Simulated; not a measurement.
# InSb: a trial structure relaxed

Aim: relax InSb from this start, CrB type (Cmcm, No. 63), and see where it ends.

Computed with an electronic-structure code (DFT PBE, scalar-relativistic, plane waves, PAW, unless a step's input says otherwise).

## 1. Starting point

Symmetry: Cmcm, No. 63, orthorhombic system. The conventional cell has a = 4.798 Å, b = 12.660 Å, c = 4.766 Å, α = 90.00°, β = 90.00°, γ = 90.00°. In (site symmetry m2m) is surrounded by 7 Sb at 3.45 to 3.85 Å. Sb (site symmetry m2m) has 2 Sb at 2.70 Å as nearest neighbours.

As a file:

```
CELL_PARAMETERS angstrom
2.39913 -6.33014 0.00000
2.39913 6.33014 0.00000
0.00000 0.00000 4.76584
ATOMIC_POSITIONS crystal
In 0.85400 0.14600 0.75000
In 0.14600 0.85400 0.25000
Sb 0.55000 0.45000 0.75000
Sb 0.45000 0.55000 0.25000
```

## 2. A first look at the start

input.yaml

```yaml
crystal:
  lattice:
    - [2.3991301859, -6.3301374163, 0.0]
    - [2.3991301859, 6.3301374163, 0.0]
    - [0.0, 0.0, 4.7658396937]
  atoms:
    - { symbol: In, position: [0.854, 0.146, 0.75] }
    - { symbol: In, position: [0.146, 0.854, 0.25] }
    - { symbol: Sb, position: [0.55, 0.45, 0.75] }
    - { symbol: Sb, position: [0.45, 0.55, 0.25] }
basis:
  ecutwfc: 420
kpoints:
  mp_grid: { grid: [4, 4, 4] }
hamiltonian:
  xc: pbe
scf:
  occupations: { method: gaussian, width: 0.1 }
  lower_state_search: "off"
output:
  forces: true
  stress: true
  eigenvalues: true
```

Output, cut to the lines that bear on the results:

```text
Warning: RAYON_NUM_THREADS=1 ignored (pool sized by the plan → 1); use --threads N
[...]
Pseudopotentials: kind: paw
Pseudopotential: In, paw, valence charge 13, recommended cutoff 420 eV (normal), In.paw
Pseudopotential: Sb, paw, valence charge 15, recommended cutoff 420 eV (normal), Sb.paw
Functional definition: PBE
[...]
Crystal: 4 atoms, lattice volume = 144.756 Å³
Basis set: ecut = 420 eV, 2795 PW (Γ), exchange–correlation on 96×96×64 points (8 copies of the dense FFT grid, shifted against one another)
Bands: 34, of which v1, the nominal top of the filled ones, is band 28 counted from 1 (27 counted from 0)
Symmetry: 8 space group operations
Space group: Cmcm (ITA 63), of the structure as read, at distance tolerance 5.3e-5 Å
[...]
SCF converged after 7 iterations
Free energy (F): -24163.438674 eV
[...]
E sigma→0 (E₀):  -24163.431657 eV
Entropy (-TS):   -0.014034 eV (-3.508 meV/atom)
Fermi energy:    7.373751 eV
[...]
--- Forces (eV/Å), atoms counted from 1 ---
  atom   1  In     0.00000000     0.04559962     0.00000000
  atom   2  In    -0.00000000    -0.04559962     0.00000000
  atom   3  Sb    -0.00000000    -2.35396085     0.00000000
  atom   4  Sb     0.00000000     2.35396085     0.00000000
[...]
--- Stress (GPa, compression-positive) ---
       -1.238824       0.000000      -0.000000
        0.000000       1.865441       0.000000
       -0.000000       0.000000       4.921925
  P = ⅓ Tr σ = 1.8495 GPa (18.495 kbar)
--- Band table (eV; the first three rows and the last of 21) ---
[...]
```

Run time: 5.7 s. Hardware: 1 thread of an x86-64 CPU, shared host; peak memory 0.46 GiB.

The probe gives pressure 1.8 GPa, largest force 2.35 eV/Å, gap on this mesh none (metal). With stress or forces this large, a rough relaxation on a coarse mesh goes ahead of the careful one.

## 3. Coarse relaxation

Edit input.yaml of step 2 so:

```diff
@@ -23 +23,6 @@
   eigenvalues: true
+relax:
+  adjacent_minimum: "off"
+  f_tol: 0.04
+  max_steps: 70
+  cell: { stress_tol: 0.4 }
```

Output:

```text
Warning: RAYON_NUM_THREADS=1 ignored (pool sized by the plan → 1); use --threads N
Engine: dft, x86_64-unknown-linux-gnu
[... 4 set-up lines as earlier in the session ...]
  parameter kappa = 0.804
  parameter beta = 0.06672455060314922
  exchange = pbe_x(kappa = kappa, mu = beta*pi^2/3)
  correlation = pbe_c(beta = beta)
Crystal: 4 atoms, lattice volume = 144.756 Å³
Basis set: ecut = 420 eV, 2795 PW (Γ), exchange–correlation on 96×96×64 points (8 copies of the dense FFT grid, shifted against one another)
Bands: 34, of which v1, the nominal top of the filled ones, is band 28 counted from 1 (27 counted from 0)
[... 2 set-up lines as earlier in the session ...]
k-points: 21 of 64
Non-local potential: In, projectors of the file, l = 0: 2, l = 1: 2, l = 2: 2, l = 3: 2
Non-local potential: Sb, projectors of the file, l = 0: 2, l = 1: 2, l = 2: 2, l = 3: 2
PAW form: soft (Blöchl's): semilocal exchange-correlation on the pseudo side does not see the compensation charge
PAW one-centre angular grid: In, 590 points (default); XC on 64 Gauss nodes
PAW one-centre angular grid: Sb, 590 points (default); XC on 64 Gauss nodes
Initial density: superposition of atomic densities (neutral atoms: chi_scale 0, normalization atom), corrected by the library's trained network
Initial wavefunctions: pseudopotential atomic-orbital guess
Functional: x = pbe(κ = 0.804, μ = 0.2195149727645171), c = pbe(β = 0.06672455060314922)
SCF iter   1: F=—  HF=-24163.446443 eV  |F-HF|=—  |Δ(HF+E_count)|=         —  Δρ=2.50e-3  dr2=2.80e-2  ethr=1.77e-3  ⟨swp⟩=7.0  Hψ=3027  notcnv=0
preconditioner: auto → LDOS  [insulator: Δε(μ)=0.134 eV  Ē_g=12.360 eV  σ=0.100 eV  W_gap=0.64  n_scr=26 (ndim 8)  ℏωp=18.5 eV  f_vac=0.025  D(μ)=2.52/eV (n_scr^D=12)  ε∞_Penn≈3.2  β→1.0]
SCF iter   2: F=—  HF=-24163.441380 eV  |F-HF|=—  |Δ(HF+E_count)|=   5.06e-3  Δρ=2.17e-3  dr2=8.14e-3  ethr=4.99e-5  ⟨swp⟩=2.0  Hψ=1536  notcnv=0  defer=7
SCF iter   3: F=—  HF=-24163.438882 eV  |F-HF|=—  |Δ(HF+E_count)|=   2.50e-3  Δρ=5.76e-4  dr2=8.92e-4  ethr=1.45e-5  ⟨swp⟩=2.0  Hψ=1279  notcnv=0  defer=7
SCF iter   4: F=—  HF=-24163.438682 eV  |F-HF|=—  |Δ(HF+E_count)|=   2.00e-4  Δρ=1.47e-4  dr2=4.28e-5  ethr=1.59e-6  ⟨swp⟩=2.0  Hψ=1270  notcnv=0  defer=7
SCF iter   5: F=—  HF=-24163.438673 eV  |F-HF|=—  |Δ(HF+E_count)|=   9.53e-6  Δρ=3.89e-5  dr2=4.14e-6  ethr=7.64e-8  ⟨swp⟩=2.0  Hψ=1280  notcnv=0  defer=7
SCF iter   6: F=—  HF=-24163.438673 eV  |F-HF|=—  |Δ(HF+E_count)|=   5.33e-7  Δρ=1.11e-5  dr2=1.71e-7  ethr=7.39e-9  ⟨swp⟩=2.0  Hψ=1072  notcnv=0  defer=7
SCF iter   7: F=-24163.438674 eV  HF=-24163.438674 eV  |F-HF|=7.62e-9  |Δ(HF+E_count)|=   9.85e-8  Δρ=3.49e-6  dr2=2.17e-8  ethr=1.79e-10  ⟨swp⟩=9.3  Hψ=3302  notcnv=0
SCF 1 converged in 7 iterations: F = -24163.438674 eV  dr2 = 2.17e-8
relax step   1: F+E_penalty+E_count = -24163.43867358 eV  Δ(F+E_penalty+E_count) = +0.000e0 eV  max|allowed force component| = 2.354e0 eV/Å  Δτ_max = 0.0000 Å  P = +1.850 GPa  Ω = 144.756 Å³  (7 SCF iters, dr2 threshold 1.00e-7 eV, accepted)
Crystal: 4 atoms, lattice volume = 146.106 Å³
Basis set: ecut = 420 eV, 2803 PW (Γ), exchange–correlation on 96×96×64 points (8 copies of the dense FFT grid, shifted against one another)
Initial density: handed on by an earlier stage of this run
Initial wavefunctions: those handed on with the density
iter 1 solved again at ethr=9.85e-5 eV; its pass at ethr=3.10e-3 eV (dr2=5.52e-2 eV) is discarded
SCF iter   1: F=—  HF=-24164.031993 eV  |F-HF|=—  |Δ(HF+E_count)|=         —  Δρ=5.13e-3  dr2=5.60e-2  ethr=9.85e-5  ⟨swp⟩=1.6  Hψ=3799  notcnv=0
preconditioner: auto → LDOS  [insulator: Δε(μ)=0.122 eV  Ē_g=12.229 eV  σ=0.100 eV  W_gap=0.60  n_scr=26 (ndim 8)  ℏωp=18.4 eV  f_vac=0.022  D(μ)=2.00/eV (n_scr^D=8)  ε∞_Penn≈3.3  β→1.0]
SCF iter   2: F=—  HF=-24164.025642 eV  |F-HF|=—  |Δ(HF+E_count)|=   6.35e-3  Δρ=3.91e-3  dr2=3.18e-2  ethr=9.85e-5  ⟨swp⟩=2.4  Hψ=1440  notcnv=0
SCF iter   3: F=—  HF=-24164.015622 eV  |F-HF|=—  |Δ(HF+E_count)|=   1.00e-2  Δρ=7.53e-4  dr2=1.17e-3  ethr=5.67e-5  ⟨swp⟩=2.0  Hψ=1416  notcnv=0
SCF iter   4: F=—  HF=-24164.015387 eV  |F-HF|=—  |Δ(HF+E_count)|=   2.35e-4  Δρ=1.55e-4  dr2=4.76e-5  ethr=2.09e-6  ⟨swp⟩=2.0  Hψ=1321  notcnv=0
SCF iter   5: F=—  HF=-24164.015391 eV  |F-HF|=—  |Δ(HF+E_count)|=   3.27e-6  Δρ=7.25e-5  dr2=9.50e-6  ethr=8.50e-8  ⟨swp⟩=2.0  Hψ=1269  notcnv=0
SCF iter   6: F=-24164.015391 eV  HF=-24164.015391 eV  |F-HF|=3.33e-7  |Δ(HF+E_count)|=   2.29e-7  Δρ=1.34e-5  dr2=2.38e-7  ethr=7.14e-10  ⟨swp⟩=6.4  Hψ=3572  notcnv=0
SCF 2 converged in 6 iterations: F = -24164.015391 eV  dr2 = 2.38e-7
relax step   2: F+E_penalty+E_count = -24164.01539087 eV  Δ(F+E_penalty+E_count) = -5.767e-1 eV  max|allowed force component| = 5.242e-1 eV/Å  Δτ_max = 0.1950 Å  P = -1.737 GPa  Ω = 146.106 Å³  energy of the carried Pulay correction = -2.498e-4 eV  (6 SCF iters, dr2 threshold 4.00e-7 eV, accepted)
Crystal: 4 atoms, lattice volume = 142.994 Å³
Basis set: ecut = 420 eV, 2799 PW (Γ), exchange–correlation on 96×96×64 points (8 copies of the dense FFT grid, shifted against one another)
iter 1 solved again at ethr=1.13e-5 eV; its pass at ethr=3.10e-3 eV (dr2=6.30e-3 eV) is discarded
SCF iter   1: F=—  HF=-24164.137754 eV  |F-HF|=—  |Δ(HF+E_count)|=         —  Δρ=1.69e-3  dr2=6.16e-3  ethr=1.13e-5  ⟨swp⟩=2.2  Hψ=4033  notcnv=0
preconditioner: auto → LDOS  [metal: Δε(μ)=0.055 eV  Ē_g=12.257 eV  σ=0.100 eV  W_gap=0.28  n_scr=26 (ndim 8)  ℏωp=18.6 eV  f_vac=0.019  D(μ)=2.38/eV (n_scr^D=12)  β→1.0]
SCF iter   2: F=—  HF=-24164.137684 eV  |F-HF|=—  |Δ(HF+E_count)|=   7.06e-5  Δρ=1.34e-3  dr2=4.30e-3  ethr=1.10e-5  ⟨swp⟩=2.0  Hψ=1304  notcnv=0
SCF iter   3: F=—  HF=-24164.136532 eV  |F-HF|=—  |Δ(HF+E_count)|=   1.15e-3  Δρ=2.86e-4  dr2=1.91e-4  ethr=7.69e-6  ⟨swp⟩=2.0  Hψ=1303  notcnv=0
SCF iter   4: F=—  HF=-24164.136529 eV  |F-HF|=—  |Δ(HF+E_count)|=   2.89e-6  Δρ=6.55e-5  dr2=8.20e-6  ethr=3.42e-7  ⟨swp⟩=2.0  Hψ=1090  notcnv=0
SCF iter   5: F=—  HF=-24164.136534 eV  |F-HF|=—  |Δ(HF+E_count)|=   5.66e-6  Δρ=2.94e-5  dr2=1.78e-6  ethr=1.46e-8  ⟨swp⟩=2.0  Hψ=1308  notcnv=0
SCF iter   6: F=-24164.136534 eV  HF=-24164.136534 eV  |F-HF|=3.37e-8  |Δ(HF+E_count)|=   3.55e-7  Δρ=5.98e-6  dr2=7.61e-8  ethr=7.14e-10  ⟨swp⟩=7.1  Hψ=3165  notcnv=0
SCF 3 converged in 6 iterations: F = -24164.136534 eV  dr2 = 7.61e-8
relax step   3: F+E_penalty+E_count = -24164.13653408 eV  Δ(F+E_penalty+E_count) = -1.211e-1 eV  max|allowed force component| = 3.701e-1 eV/Å  Δτ_max = 0.0607 Å  P = -1.602 GPa  Ω = 142.994 Å³  energy of the carried Pulay correction = +3.310e-4 eV  (6 SCF iters, dr2 threshold 4.00e-7 eV, accepted)
[... 11 lines left out ...]
relax step   4: F+E_penalty+E_count = -24164.29883126 eV  Δ(F+E_penalty+E_count) = -1.623e-1 eV  max|allowed force component| = 1.914e-1 eV/Å  Δτ_max = 0.0998 Å  P = -0.806 GPa  Ω = 135.091 Å³  energy of the carried Pulay correction = +1.889e-3 eV  (6 SCF iters, dr2 threshold 4.00e-7 eV, accepted)
[... 12 lines left out ...]
relax step   5: F+E_penalty+E_count = -24164.36975640 eV  Δ(F+E_penalty+E_count) = -7.093e-2 eV  max|allowed force component| = 5.782e-2 eV/Å  Δτ_max = 0.1087 Å  P = +0.027 GPa  Ω = 127.732 Å³  energy of the carried Pulay correction = +3.460e-3 eV  (7 SCF iters, dr2 threshold 4.00e-7 eV, accepted)
[... 11 lines left out ...]
relax step   6: F+E_penalty+E_count = -24164.38016327 eV  Δ(F+E_penalty+E_count) = -1.041e-2 eV  max|allowed force component| = 4.552e-2 eV/Å  Δτ_max = 0.0823 Å  P = +0.170 GPa  Ω = 126.403 Å³  energy of the carried Pulay correction = +3.757e-3 eV  (6 SCF iters, dr2 threshold 4.00e-7 eV, accepted)
[... 10 lines left out ...]
relax step   7: F+E_penalty+E_count = -24164.38128271 eV  Δ(F+E_penalty+E_count) = -1.119e-3 eV  max|allowed force component| = 4.419e-2 eV/Å  Δτ_max = 0.0201 Å  P = +0.134 GPa  Ω = 126.546 Å³  energy of the carried Pulay correction = +3.725e-3 eV  (5 SCF iters, dr2 threshold 4.00e-7 eV, accepted)
[... 10 lines left out ...]
relax step   8: F+E_penalty+E_count = -24164.38145857 eV  Δ(F+E_penalty+E_count) = -1.759e-4 eV  max|allowed force component| = 1.001e-2 eV/Å  Δτ_max = 0.0079 Å  P = -0.123 GPa  Ω = 127.234 Å³  energy of the carried Pulay correction = +3.571e-3 eV  (5 SCF iters, dr2 threshold 1.22e-7 eV, accepted)
Basis set: ecut = 420 eV, 2509 PW (Γ), exchange–correlation on 90×90×60 points (8 copies of the dense FFT grid, shifted against one another)
Initial wavefunctions: pseudopotential atomic-orbital guess (no wavefunctions were taken with the density)
iter 1 solved again at ethr=3.47e-7 eV; its pass at ethr=3.10e-3 eV (dr2=1.94e-4 eV) is discarded
SCF iter   1: F=—  HF=-24164.379306 eV  |F-HF|=—  |Δ(HF+E_count)|=         —  Δρ=1.68e-4  dr2=5.05e-6  ethr=3.47e-7  ⟨swp⟩=3.0  Hψ=4883  notcnv=0
preconditioner: auto → LDOS  [metal: Δε(μ)=0.094 eV  Ē_g=12.515 eV  σ=0.100 eV  W_gap=0.46  n_scr=26 (ndim 8)  ℏωp=19.8 eV  f_vac=0.011  D(μ)=1.28/eV (n_scr^D=6)  β→1.0]
SCF iter   2: F=—  HF=-24164.379320 eV  |F-HF|=—  |Δ(HF+E_count)|=   1.40e-5  Δρ=3.74e-5  dr2=1.20e-6  ethr=9.01e-9  ⟨swp⟩=2.0  Hψ=1093  notcnv=0
SCF iter   3: F=—  HF=-24164.379320 eV  |F-HF|=—  |Δ(HF+E_count)|=   4.48e-7  Δρ=1.58e-5  dr2=2.72e-7  ethr=2.14e-9  ⟨swp⟩=2.0  Hψ=1091  notcnv=0
SCF iter   4: F=—  HF=-24164.379320 eV  |F-HF|=—  |Δ(HF+E_count)|=   1.07e-7  Δρ=4.06e-6  dr2=1.61e-8  ethr=4.85e-10  ⟨swp⟩=2.0  Hψ=1082  notcnv=0
SCF iter   5: F=-24164.379320 eV  HF=-24164.379320 eV  |F-HF|=9.60e-10  |Δ(HF+E_count)|=   6.09e-9  Δρ=7.76e-7  dr2=1.19e-9  ethr=4.57e-12  ⟨swp⟩=5.7  Hψ=2982  notcnv=0
SCF 9 converged in 5 iterations: F = -24164.379320 eV  dr2 = 1.19e-9
relax step   9: F+E_penalty+E_count = -24164.37931974 eV  Δ(F+E_penalty+E_count) = +2.139e-3 eV  max|allowed force component| = 1.004e-2 eV/Å  Δτ_max = 0.0000 Å  P = -0.137 GPa  Ω = 127.234 Å³  stress off target by 1.51e-1 GPa  SCF on the basis re-selected at this cell (its energy is not comparable with the rows above)  (5 SCF iters)
basis re-selected at this cell: Δ(F+E_penalty+E_count) = +2.139e-3 eV, ΔP = -0.014 GPa vs the last step (what re-selecting the basis moved, of the pressure what is left beyond the Pulay correction that the steps carried, after the strain that the cell walked since its last selection, with what the two solves' SCF thresholds leave and, on support functions, any second-order correction that the steps lacked; it is no measure of the basis error at this ecutwfc). The dense FFT grid was sized anew with the basis: this SCF ran on 45×45×30 points, the steps before it on 48×48×32, so part of this shift can come from that change (see relax.cell in the input reference). This SCF's stress stands 1.51e-1 GPa from its target on what of the cell is left free (relax.cell.stress_tol is 4.00e-1 GPa) and its largest allowed force component is 1.00e-2 eV/Å (relax.f_tol is 4.00e-2 eV/Å): within both
SCF converged after 5 iterations
Free energy (F): -24164.379320 eV
Harris-Foulkes:  -24164.379320 eV  (|F-HF|=9.60e-10)
Internal energy: -24164.372914 eV  (E = F + TS)
E sigma→0 (E₀):  -24164.376117 eV
Entropy (-TS):   -0.006406 eV (-1.601 meV/atom)
Fermi energy:    8.476675 eV
--- Per-component energies (eV) ---
  E_band       = -466.346974
  E_kinetic    = 892.331426
  E_local      = -5821.971703  (includes V_loc(G=0)·N_el)
  E_nonlocal   = 1455.530899
  E_hartree    = 2490.033027
  E_xc         = -707.909367
  E_vxc        = -390.759726  (∫ρ·V_xc dr)
  E_paw        = -17451.822416  (= ΣΔE_a)
  E_vpaw       = -1581.543706  (= ΣTr[D̂ρ^β])
  E_aug_tail   = 0.000048  (compensation charges beyond the density's cutoff)
  E_ewald      = -5020.564828
  E_smearing   = -0.006406  (= −TS)
  E_closure    = -0.000000  (closes the sum)
  Σ components = -24164.379320   (vs F -24164.379320, Δ=0.00e0)
--- Forces (eV/Å), atoms counted from 1 ---
  atom   1  In     0.00000000    -0.00553442     0.00000000
  atom   2  In    -0.00000000     0.00553442     0.00000000
  atom   3  Sb    -0.00000000     0.01003656     0.00000000
  atom   4  Sb     0.00000000    -0.01003656     0.00000000
  max |Σ_I F_I| component: 0.00e0 eV/Å
--- Stress (GPa, compression-positive) ---
       -0.110507       0.000000      -0.000000
        0.000000      -0.151258       0.000000
       -0.000000       0.000000      -0.148696
  P = ⅓ Tr σ = -0.1368 GPa (-1.368 kbar)
--- Band table (eV; the first three rows and the last of 21) ---
  k-point 0: bands = ["-20.6637", "-20.6064", "-20.5366", "-20.5346", "-20.5299", "-20.5267", "-20.4984", "-20.4955", "-20.4764", "-20.4672", "-6.0115", "-6.0046", "-5.9804", "-5.9609", "-5.9366", "-5.9366", "-5.9359", "-5.9320", "-5.9268", "-5.8799", "-2.8355", "0.8890", "3.6053", "5.2609", "5.3864", "5.4607", "6.2416", "7.1485", "9.0892", "10.1612", "11.5669", "12.3786", "12.9392", "13.4097"]
  k-point 1: bands = ["-20.6454", "-20.5927", "-20.5537", "-20.5368", "-20.5366", "-20.5332", "-20.4959", "-20.4938", "-20.4764", "-20.4685", "-6.0201", "-5.9858", "-5.9723", "-5.9687", "-5.9634", "-5.9256", "-5.9234", "-5.9215", "-5.9214", "-5.8941", "-2.3437", "0.5441", "3.8984", "4.0520", "5.4666", "5.9536", "6.5966", "7.6290", "8.4024", "9.6127", "10.6673", "10.7086", "12.1658", "12.4048"]
  k-point 2: bands = ["-20.5998", "-20.5998", "-20.5628", "-20.5628", "-20.5374", "-20.5374", "-20.4930", "-20.4930", "-20.4725", "-20.4725", "-6.0078", "-6.0078", "-5.9812", "-5.9812", "-5.9227", "-5.9227", "-5.9193", "-5.9193", "-5.9129", "-5.9129", "-0.9718", "-0.9718", "4.1523", "4.1523", "5.6900", "5.6900", "7.4557", "7.4557", "8.6953", "8.6953", "9.9034", "9.9034", "9.9621", "9.9621"]
  k-point 20: bands = ["-20.5997", "-20.5997", "-20.5628", "-20.5628", "-20.5371", "-20.5371", "-20.4933", "-20.4933", "-20.4725", "-20.4725", "-6.0049", "-6.0049", "-5.9615", "-5.9615", "-5.9378", "-5.9378", "-5.9242", "-5.9242", "-5.9125", "-5.9125", "-0.7993", "-0.7993", "2.7983", "2.7983", "7.1084", "7.1084", "7.2096", "7.2096", "9.7827", "9.7827", "10.4158", "10.4158", "11.1917", "11.1917"]
--- Relaxed structure (8 steps of the walk, 8 accepted, 1 SCFs on fresh bases) ---
  F+E_penalty+E_count = -24164.37931974 eV   max|allowed force component| = 1.004e-2 eV/Å   (the final SCF, on the basis selected at the relaxed cell)
  cell:  # Å, volume = 127.2338 Å³
    - [2.590530838624615, -5.795593121787154, 1.2189175225334569e-34]
    - [2.590530838624615, 5.795593121787154, -4.521886709991796e-33]
    - [-4.370265262158604e-33, -1.7481061048634416e-33, 4.237268012695807]
  atoms:
    - { symbol: In, position: [0.8752889225173002, 0.12471107748269988, 0.7500000000000001] }
    - { symbol: In, position: [0.12471107748269988, 0.8752889225173002, 0.25000000000000006] }
    - { symbol: Sb, position: [0.5898955784469425, 0.4101044215530575, 0.7500000000000001] }
    - { symbol: Sb, position: [0.4101044215530575, 0.5898955784469425, 0.25000000000000006] }
```

Wall time 48 s (1 thread of an x86-64 CPU, shared host); peak memory 0.49 GiB.

Step by step:

| step | E - E(step 1) (eV/cell) | largest force component (eV/Å) | pressure (GPa) | volume (Å³) |
| --- | --- | --- | --- | --- |
| 1 | 0.0000 | 2.3540 | 1.85 | 144.76 |
| 2 | -0.5767 | 0.5242 | -1.74 | 146.11 |
| 3 | -0.6979 | 0.3701 | -1.60 | 142.99 |
| 4 | -0.8602 | 0.1914 | -0.81 | 135.09 |
| 5 | -0.9311 | 0.0578 | 0.03 | 127.73 |
| 6 | -0.9415 | 0.0455 | 0.17 | 126.40 |
| 7 | -0.9426 | 0.0442 | 0.13 | 126.55 |
| 8 | -0.9428 | 0.0100 | -0.12 | 127.23 |
| 9 | -0.9406 | 0.0100 | -0.14 | 127.23 |

Step 1 is the start. Step 9 repeats the geometry before it on a plane-wave basis chosen anew for that cell, so its energy need not be comparable with the rows above.

Lengths and angles in the start's conventional setting:

|  | before | after | change |
| --- | --- | --- | --- |
| a (Å) | 4.798 | 5.181 | +8.0 % |
| b (Å) | 12.660 | 11.591 | -8.4 % |
| c (Å) | 4.766 | 4.237 | -11.1 % |
| volume (Å³/atom) | 36.19 | 31.81 | -12.1 % |
| shortest distance (Å) | 2.698 | 2.972 | +10.1 % |
| space group (0.01 Å) | Cmcm | Cmcm | same |

The run keeps the 8 symmetry operations of the start, so it could not have lowered the symmetry.

(Continued in part 2 of 2.)
